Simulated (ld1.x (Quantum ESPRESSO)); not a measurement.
# Iron: generating and testing a PAW potential

Task: generate the file, and judge it by its errors in other configurations, its logarithmic derivatives, its ghosts and its cutoff.

The numbers are computed with ld1.x (Quantum ESPRESSO) 7.5 (PBEsol, scalar-relativistic, spin-unpolarised reference atom).

## 1. Starting point

Typed settings, in words:

```
element                 : iron (Fe, Z = 26)
type                    : PAW
frozen core             : [Ne]
valence charge          : 16
reference configuration : 3s2 3p6 3d6 4s2 4p0
partial waves           : 3s (bound): rcut 1.15, rcutus 1.60 bohr; 4s (bound): rcut 1.15, rcutus 1.60 bohr; 3p (bound): rcut 1.20, rcutus 1.30 bohr; 4p (bound, empty): rcut 1.20, rcutus 1.30 bohr; 3d (bound): rcut 1.45, rcutus 1.85 bohr; 3d channel at 1 Ry: rcut 1.45, rcutus 1.85 bohr
local potential         : all-electron potential smoothed inside 1.30 bohr (lloc = -1)
core correction         : Bessel-smoothed model core, default radius (core density twice the valence density)
augmentation charge     : BESSEL, radius 1.00 bohr
```

The outer shells as boxes (Hund's rule for the drawing; the calculation is spin-unpolarised):

```
[Ne] core
3s [↑↓]
3p [↑↓][↑↓][↑↓]
3d [↑↓][↑ ][↑ ][↑ ][↑ ]
4s [↑↓]
4p [  ][  ][  ]
```

## 2. The generation run

The input, Fe.in:

```
 &input
   title='Fe', zed=26., rel=1, dft='PBESOL', iswitch=3,
   config='[Ar] 3d6 4s2 4p0',
   nld=3, rlderiv=2.00, eminld=-9.0, emaxld=5.0, deld=0.04
 /
 &inputp
   pseudotype=3, lpaw=.true., tm=.true., lloc=-1, rcloc=1.30,
   nlcc=.true., new_core_ps=.true.,
   which_augfun='BESSEL', rmatch_augfun=1.00,
   file_pseudopw='Fe.UPF', file_wfcaegen='ae.wfc', file_wfcncgen='nc.wfc', file_beta='beta', file_chi='chi', file_wfcusgen='us.wfc'
 /
6
3S  1  0   2.00   0.00  1.15  1.60  0.0
4S  2  0   2.00   0.00  1.15  1.60  0.0
3P  2  1   6.00   0.00  1.20  1.30  0.0
4P  3  1   0.00   0.00  1.20  1.30  0.0
3D  3  2   6.00   0.00  1.45  1.85  0.0
3D  3  2   0.00   1.00  1.45  1.85  0.0
 &test
   configts(1)='3s2 3p6 3d6 4s2 4p0'
 /
```

Launch:

```
$ ld1.x < Fe.in > Fe.out
```

Output in Fe.out (without the banner and most projector matrices):

```text
     Program LD1 v.7.5
     --------------------------- All-electron run ----------------------------

     Fe
     scalar relativistic calculation

     atomic number is 26.00
     dft =PBESOL   lsd =0 sic =0 latt =0  beta=0.20 tr2=1.0E-14
     Exchange-correlation= PBESOL
                           (   1   4  10   8   0   0   0)
     mesh =1191 r(mesh) = 101.18024 a.u. xmin = -7.00 dx = 0.01250
     1 Ry =  13.60569312 eV, c = 137.03599908

     n l     nl                  e(Ry)          e(Ha)          e(eV)
     1 0     1S 1( 2.00)      -513.8799      -256.9400     -6991.6928
     2 0     2S 1( 2.00)       -60.1837       -30.0918      -818.8409
     2 1     2P 1( 6.00)       -51.3016       -25.6508      -697.9943
     3 0     3S 1( 2.00)        -6.8917        -3.4458       -93.7661
     3 1     3P 1( 6.00)        -4.4043        -2.2022       -59.9241
     3 2     3D 1( 6.00)        -0.5534        -0.2767        -7.5291
     4 0     4S 1( 2.00)        -0.3903        -0.1952        -5.3104
     4 1     4P 1( 0.00)        -0.0955        -0.0477        -1.2992

     final scf error:  3.2E-15 reached in  33 iterations

     Etot =   -2542.526533 Ry,   -1271.263267 Ha,  -34592.835771 eV

     Ekin =    2572.635545 Ry,    1286.317773 Ha,   35002.489744 eV
     Encl =   -6082.404145 Ry,   -3041.202072 Ha,  -82755.324243 eV
     Eh   =    1075.906622 Ry,     537.953311 Ha,   14638.455326 eV
     Exc  =    -108.664556 Ry,     -54.332278 Ha,   -1478.456598 eV

     normalization and overlap integrals

     s(1S/1S) =  1.000000  <r> =   0.0585  <r2> =    0.0046  r(max) =   0.0385
     s(2S/2S) =  1.000000  <r> =   0.2672  <r2> =    0.0843  r(max) =   0.2213
     s(2P/2P) =  1.000000  <r> =   0.2357  <r2> =    0.0683  r(max) =   0.1790
     s(3S/3S) =  1.000000  <r> =   0.8113  <r2> =    0.7603  r(max) =   0.6990
     s(3P/3P) =  1.000000  <r> =   0.8582  <r2> =    0.8698  r(max) =   0.7167
     s(3D/3D) =  1.000000  <r> =   1.1413  <r2> =    1.7660  r(max) =   0.7078
     s(4S/4S) =  1.000000  <r> =   2.9755  <r2> =   10.3099  r(max) =   2.4095
     s(4P/4P) =  1.000000  <r> =   4.4149  <r2> =   23.5862  r(max) =   3.2933

     ------------------------ End of All-electron run ------------------------

     --------------------- Generating PAW atomic setup --------------------

      Generating local potential from pseudized AE potential:
      Matching radius rcloc =   1.3000

      Local pseudo, rcloc= 1.306 Estimated cut-off energy=    14.57 Ry

      Computing core charge for nlcc:

       r > 0.39 : true rho core
      Core charge pseudized with two Bessel functions
      Integrated core pseudo-charge :   7.05
      Wfc-us  3S rcutus= 1.595  Estimated cut-off energy=    22.13 Ry
      Wfc-us  4S rcutus= 1.595  Estimated cut-off energy=    45.72 Ry
      Wfc-us  3P rcutus= 1.306  Estimated cut-off energy=    48.78 Ry
      Wfc-us  4P rcutus= 1.306  Estimated cut-off energy=    88.51 Ry
      Wfc-us  3D rcutus= 1.853  Estimated cut-off energy=    34.11 Ry
      Wfc-us  3D rcutus= 1.853  Estimated cut-off energy=    61.90 Ry

     Required augmentation: BESSEL   radius:    1.000000
     Suggested rho cutoff for augmentation:  98.42 Ry

     Estimated PAW energy = -326.200827 Ryd

     The PAW screened D coefficients
     0.38152     3.34428     0.00000     0.00000     0.00000     0.00000
     3.34428     1.97346     0.00000     0.00000     0.00000     0.00000
     0.00000     0.00000    -2.25788    -0.18547     0.00000     0.00000
     0.00000     0.00000    -0.18547    -0.10456     0.00000     0.00000
     0.00000     0.00000     0.00000     0.00000    -1.02457    -0.62004
     0.00000     0.00000     0.00000     0.00000    -0.62004    -3.07416

     The PAW descreened D coefficients (US)
     4.12700    -1.01282     0.00000     0.00000     0.00000     0.00000
    -1.01282    -1.95625     0.00000     0.00000     0.00000     0.00000
     0.00000     0.00000     1.34493    -0.41379     0.00000     0.00000
     0.00000     0.00000    -0.41379    -0.32674     0.00000     0.00000
     0.00000     0.00000     0.00000     0.00000     9.75370     0.75043
     0.00000     0.00000     0.00000     0.00000     0.75043    -8.97464

     ------------------- End of pseudopotential generation -------------------

     [... the all-electron block is printed once more ...]


     Computing logarithmic derivative in   2.01008
     Computing logarithmic derivative in   2.01008
     Computing the partial wave expansion
     R is outside the sphere for l=    0 j= 0.00
     R is outside the sphere for l=    0 j= 0.00
     R is outside the sphere for l=    1 j= 0.00
     R is outside the sphere for l=    1 j= 0.00
     R is outside the sphere for l=    2 j= 0.00
     R is outside the sphere for l=    2 j= 0.00

     ---------------------- Testing the pseudopotential ----------------------

     Fe
     scalar relativistic calculation

     atomic number is 26.00   valence charge is 16.00
     dft = SLA  PW   PSX  PSC   lsd =0 sic =0 latt =0  beta=0.20 tr2=1.0E-14
     mesh =1191 r(mesh) = 101.18024 xmin = -7.00 dx = 0.01250

     n l     nl             e AE (Ry)        e PS (Ry)    De AE-PS (Ry)
     1 0     3S   1( 2.00)       -6.89168       -6.89165       -0.00003
     2 1     3P   1( 6.00)       -4.40434       -4.40431       -0.00003
     3 2     3D   1( 6.00)       -0.55338       -0.55336       -0.00002
     2 0     4S   1( 2.00)       -0.39031       -0.39031       -0.00000
     3 1     4P   1( 0.00)       -0.09549       -0.09549       -0.00001

     eps = 2.0E-15  iter =  6

     Etot =   -2542.526533 Ry,   -1271.263267 Ha,  -34592.835771 eV
     Etotps =  -326.200830 Ry,    -163.100415 Ha,   -4438.188394 eV

     Ekin =     280.348575 Ry,     140.174288 Ha,    3814.336681 eV
     Encl =    -708.684205 Ry,    -354.342103 Ha,   -9642.139820 eV
     Ehrt =     210.799456 Ry,     105.399728 Ha,    2868.072706 eV
     Ecxc =    -108.664656 Ry,     -54.332328 Ha,   -1478.457961 eV
     (Ecc =     -34.943248 Ry,     -17.471624 Ha,    -475.427105 eV)

     ---------------------- End of pseudopotential test ----------------------
```

Run time: 2.5 s. Hardware: 1 thread of Neoverse-V2, shared host. This counts the later configuration tests of the new file too.

Partial waves on a coarse radial grid (AE all-electron, PS pseudo):

```
r (bohr)   3d AE   3d PS
   0.093  0.0589  0.0011
   0.185  0.2451  0.0082
   0.278  0.4680  0.0267
   0.370  0.6568  0.0597
   0.463  0.7938  0.1090
   0.555  0.8763  0.1725
   0.648  0.9148  0.2480
   0.740  0.9199  0.3286
   0.833  0.9024  0.4098
   0.925  0.8706  0.4834
   1.018  0.8299  0.5452
   1.110  0.7852  0.5896
   1.203  0.7383  0.6154
   1.295  0.6918  0.6222
   1.388  0.6460  0.6121
   1.480  0.6025  0.5891
   1.573  0.5608  0.5571
   1.665  0.5219  0.5215
   1.758  0.4852  0.4852
   1.850  0.4512  0.4512
   1.943  0.4194  0.4194
   2.035  0.3901  0.3901
   2.128  0.3625  0.3625
   2.220  0.3373  0.3373
   2.313  0.3136  0.3136
   2.405  0.2919  0.2919
```

## 3. Configuration tests

The input, Fe.test.in:

```
 &input
   title='Fe', zed=26., rel=1, dft='PBESOL', iswitch=2,
   config='[Ar] 3d6 4s2 4p0'
 /
 &test
   file_pseudo='Fe.UPF', nconf=8,
   configts(1)='3s2 3p6 3d6 4s2 4p0',
   configts(2)='3s2 3p6 3d6 4s1 4p0',
   configts(3)='3s2 3p6 3d6 4s0 4p0',
   configts(4)='3s2 3p6 3d5 4s0 4p0',
   configts(5)='3s2 3p6 3d6.5 4s1.5 4p0',
   configts(6)='3s2 3p6 3d6 4s0 4p2',
   configts(7)='3s2 3p6 3d5 4s2 4p0',
   configts(8)='3s2 3p6 3d7 4s0 4p0'
 /
```

Launch:

```
$ ld1.x < Fe.test.in > Fe.test.out
```

Fe.test.out, the pseudopotential blocks, each with the warnings that came before it:

```text
     ---------------------- Testing the pseudopotential ----------------------

     Fe
     scalar relativistic calculation

     atomic number is 26.00   valence charge is 16.00
     dft =SLA  PW   PSX  PSC   lsd =0 sic =0 latt =0  beta=0.20 tr2=1.0E-14
     mesh =1191 r(mesh) = 101.18024 xmin = -7.00 dx = 0.01250

     n l     nl             e AE (Ry)        e PS (Ry)    De AE-PS (Ry)
     1 0     3S   1( 2.00)       -6.89168       -6.89165       -0.00003
     2 1     3P   1( 6.00)       -4.40434       -4.40431       -0.00003
     3 2     3D   1( 6.00)       -0.55338       -0.55336       -0.00002
     2 0     4S   1( 2.00)       -0.39031       -0.39031       -0.00000
     3 1     4P   1( 0.00)       -0.09549       -0.09549       -0.00001

     eps = 2.3E-15  iter =  6

     Etot =   -2542.526533 Ry,   -1271.263267 Ha,  -34592.835771 eV
     Etotps =  -326.200830 Ry,    -163.100415 Ha,   -4438.188393 eV

     Ekin =     280.348575 Ry,     140.174288 Ha,    3814.336680 eV
     Encl =    -708.684205 Ry,    -354.342103 Ha,   -9642.139818 eV
     Ehrt =     210.799456 Ry,     105.399728 Ha,    2868.072705 eV
     Ecxc =    -108.664656 Ry,     -54.332328 Ha,   -1478.457961 eV
     (Ecc =     -34.943248 Ry,     -17.471624 Ha,    -475.427105 eV)

     ---------------------- End of pseudopotential test ----------------------

     ---------------------- Testing the pseudopotential ----------------------

     Fe
     [...]
     n l     nl             e AE (Ry)        e PS (Ry)    De AE-PS (Ry)
     1 0     3S   1( 2.00)       -7.51873       -7.51848       -0.00025
     2 1     3P   1( 6.00)       -5.03237       -5.03212       -0.00025
     3 2     3D   1( 6.00)       -1.17477       -1.17466       -0.00012
     2 0     4S   1( 1.00)       -0.90596       -0.90602        0.00006
     3 1     4P   1( 0.00)       -0.53612       -0.53613        0.00001

     eps = 2.6E-15  iter = 11

     Etot =   -2541.883795 Ry,   -1270.941898 Ha,  -34584.090870 eV
     Etotps =  -325.558010 Ry,    -162.779005 Ha,   -4429.442383 eV
     dEtot_ae =       0.642738 Ry
     dEtot_ps =       0.642820 Ry,   Delta E=      -0.000082 Ry

     [...]
     ---------------------- End of pseudopotential test ----------------------

     ---------------------- Testing the pseudopotential ----------------------

     Fe
     [...]
     n l     nl             e AE (Ry)        e PS (Ry)    De AE-PS (Ry)
     1 0     3S   1( 2.00)       -8.24446       -8.24360       -0.00085
     2 1     3P   1( 6.00)       -5.75858       -5.75781       -0.00077
     3 2     3D   1( 6.00)       -1.88776       -1.88718       -0.00058
     2 0     4S   1( 0.00)       -1.46946       -1.46962        0.00015
     3 1     4P   1( 0.00)       -1.03466       -1.03479        0.00013

     eps = 2.9E-15  iter =  9

     Etot =   -2540.699320 Ry,   -1270.349660 Ha,  -34567.975261 eV
     Etotps =  -324.373322 Ry,    -162.186661 Ha,   -4413.323880 eV
     dEtot_ae =       1.827214 Ry
     dEtot_ps =       1.827508 Ry,   Delta E=      -0.000294 Ry

     [...]
     ---------------------- End of pseudopotential test ----------------------

     BEWARE! Errors in PS-KS equations
     Warning: n=1, l=0 expected 0 nodes, found 1
     Warning: n=2, l=0 expected 1 nodes, found 4
     Warning: n=2, l=1 expected 0 nodes, found 1
     ---------------------- Testing the pseudopotential ----------------------

     Fe
     [...]
     n l     nl             e AE (Ry)        e PS (Ry)    De AE-PS (Ry)
     1 0     3S   1( 2.00)       -9.61863       -9.61863        0.00000
     2 1     3P   1( 6.00)       -7.11442       -8.07585        0.96144  !
     3 2     3D   1( 5.00)       -3.17346       -4.07614        0.90268  !
     2 0     4S   1( 0.00)       -2.27969       -2.27969        0.00000
     3 1     4P   1( 0.00)       -1.75335       -1.75335        0.00000

     eps = 1.0E-24  iter =  6

     Etot =   -2538.186606 Ry,   -1269.093303 Ha,  -34533.788044 eV
     Etotps =  -166.248800 Ry,     -83.124400 Ha,   -2261.930158 eV
     dEtot_ae =       4.339928 Ry
     dEtot_ps =     159.952030 Ry,   Delta E=    -155.612102 Ry

     [...]
     ---------------------- End of pseudopotential test ----------------------

     ---------------------- Testing the pseudopotential ----------------------

     Fe
     [...]
     n l     nl             e AE (Ry)        e PS (Ry)    De AE-PS (Ry)
     1 0     3S   1( 2.00)       -6.71045       -6.71080        0.00035
     2 1     3P   1( 6.00)       -4.22872       -4.22878        0.00006
     3 2     3D   1( 6.50)       -0.40466       -0.40541        0.00075
     2 0     4S   1( 1.50)       -0.34942       -0.34941       -0.00001
     3 1     4P   1( 0.00)       -0.07665       -0.07659       -0.00006

     eps = 4.6E-15  iter = 13

     Etot =   -2542.580272 Ry,   -1271.290136 Ha,  -34593.566918 eV
     Etotps =  -326.254743 Ry,    -163.127371 Ha,   -4438.921910 eV
     dEtot_ae =      -0.053738 Ry
     dEtot_ps =      -0.053912 Ry,   Delta E=       0.000174 Ry

     [...]
     ---------------------- End of pseudopotential test ----------------------

     ---------------------- Testing the pseudopotential ----------------------

     Fe
     [...]
     n l     nl             e AE (Ry)        e PS (Ry)    De AE-PS (Ry)
     1 0     3S   1( 2.00)       -7.13089       -7.13002       -0.00086
     2 1     3P   1( 6.00)       -4.64402       -4.64332       -0.00070
     3 2     3D   1( 6.00)       -0.78319       -0.78252       -0.00067
     2 0     4S   1( 0.00)       -0.53062       -0.53065        0.00003
     3 1     4P   1( 2.00)       -0.20327       -0.20328        0.00001

     eps = 3.9E-15  iter = 19

     Etot =   -2541.902569 Ry,   -1270.951284 Ha,  -34584.346299 eV
     Etotps =  -325.576777 Ry,    -162.788388 Ha,   -4429.697710 eV
     dEtot_ae =       0.623965 Ry
     dEtot_ps =       0.624054 Ry,   Delta E=      -0.000089 Ry

     [...]
     ---------------------- End of pseudopotential test ----------------------
```

3 tests gave no usable energy difference (3s2 3p6 3d5 4s0 4p0; 3s2 3p6 3d5 4s2 4p0; 3s2 3p6 3d7 4s0 4p0); the test run stopped with "negative rho".

Excitation and ionisation energies from 3s2 3p6 3d6 4s2 4p0, with the error of the potential. The frozen-core shift comes from a second all-electron run, not shown, with the core orbitals held at their reference shape; it is that run's ΔE less the relaxed one.

```tsv
valence configuration	charge	ΔE all-electron (eV)	error AE − PS (meV)	frozen-core shift (meV)
3s2 3p6 3d6 4s1 4p0	+1	8.745	-1.1	+0.9
3s2 3p6 3d6 4s0 4p0	+2	24.861	-4.0	+2.3
3s2 3p6 3d6.5 4s1.5 4p0	0	-0.731	+2.4	+1.6
3s2 3p6 3d6 4s0 4p2	0	8.489	-1.2	+0.9
```

## 4. Logarithmic derivatives

Taken from the files of the generation run. The phase is arctan(r·u′/u) with u = r·R, unwrapped, with energies in Ry. A pole is an energy at which the radial function vanishes at the test radius. The pseudo phase is shifted by a multiple of π to meet the all-electron one at the reference energy. Levels narrower than the energy grid can be missing from the poles. Left out: s, where the overlap operator is not positive , so their phases aren't trusted. The last column is the largest difference on the grid between −1 and +1 Ry.

| channel | radius (bohr) | reference (Ry) | poles AE | poles PS | window around the reference with phases within 0.05 rad (Ry) | largest difference near zero (rad) |
| --- | --- | --- | --- | --- | --- | --- |
| p | 2.01 | -0.10 | -4.28 | -4.28 | the whole range | 0.001 |
| d | 2.01 | -0.55 | -0.15 | -0.15 | below 2.6 | 0.003 |

Phases (rad) along the scan:

```
E (Ry)    d AE    d PS    p AE    p PS
 -9.00   1.407   1.405   1.393   1.393
 -8.52   1.402   1.400   1.387   1.387
 -8.04   1.397   1.395   1.380   1.380
 -7.56   1.392   1.390   1.372   1.372
 -7.08   1.386   1.384   1.363   1.363
 -6.60   1.379   1.377   1.351   1.351
 -6.12   1.372   1.370   1.336   1.336
 -5.64   1.364   1.361   1.313   1.313
 -5.16   1.355   1.352   1.268   1.268
 -4.68   1.343   1.341   1.033   1.033
 -4.20   1.331   1.328  -1.635  -1.635
 -3.72   1.315   1.312  -1.757  -1.757
 -3.24   1.295   1.292  -1.801  -1.801
 -2.76   1.269   1.266  -1.834  -1.834
 -2.28   1.231   1.228  -1.867  -1.867
 -1.80   1.168   1.165  -1.904  -1.904
 -1.32   1.029   1.026  -1.951  -1.951
 -0.84   0.347   0.344  -2.014  -2.014
 -0.36  -1.394  -1.394  -2.105  -2.105
  0.12  -1.684  -1.684  -2.249  -2.249
  0.60  -1.800  -1.800  -2.499  -2.499
  1.08  -1.890  -1.890  -2.946  -2.948
  1.56  -1.990  -1.992  -3.549  -3.553
  2.04  -2.132  -2.139  -4.005  -4.009
  2.52  -2.370  -2.407  -4.260  -4.264
  3.00  -2.820  -2.960  -4.407  -4.412
  3.48  -3.489  -3.728  -4.500  -4.505
  3.96  -3.998  -4.193  -4.564  -4.569
  4.44  -4.266  -4.417  -4.612  -4.618
  4.92  -4.414  -4.542  -4.649  -4.656
```

## 5. Plane-wave convergence, by spherical Bessel functions

This step uses the generator's waves and projectors in a separate script. Basis: spherical Bessel functions vanishing at 20 bohr, q² up to the cutoff; potential fixed at the reference.

No cutoffs are read. The overlap operator is not positive in s (lowest eigenvalue -0.024), so the test is not defined there. The ghost test is not conclusive.

## 6. Outcome

| quantity | value |
| --- | --- |
| cutoffs | not determined |
| bound ghosts | not determined |
| largest test error (AE − PS) | -4.0 meV, for 3s2 3p6 3d6 4s0 4p0 (3 tests unsolved) |
| largest phase difference near zero energy, channels read | 0.003 rad |
| lowest eigenvalue of the overlap (Bessel basis) | -0.024 (s) |

In words: The overlap operator is not positive definite in s, so a plane-wave run would break down once the basis is large enough. The worst unpolarised test, 3s2 3p6 3d6 4s0 4p0, is off by 4.0 meV on 24.9 eV; by total energies transferability rates as very good where solved. The test run broke off, so later configurations gave nothing; the verdict rests on few tests. No cutoffs are read. Ghosts could not be judged. Near zero energy the phases of the channels with partial waves that could be evaluated agree within 0.003 rad.
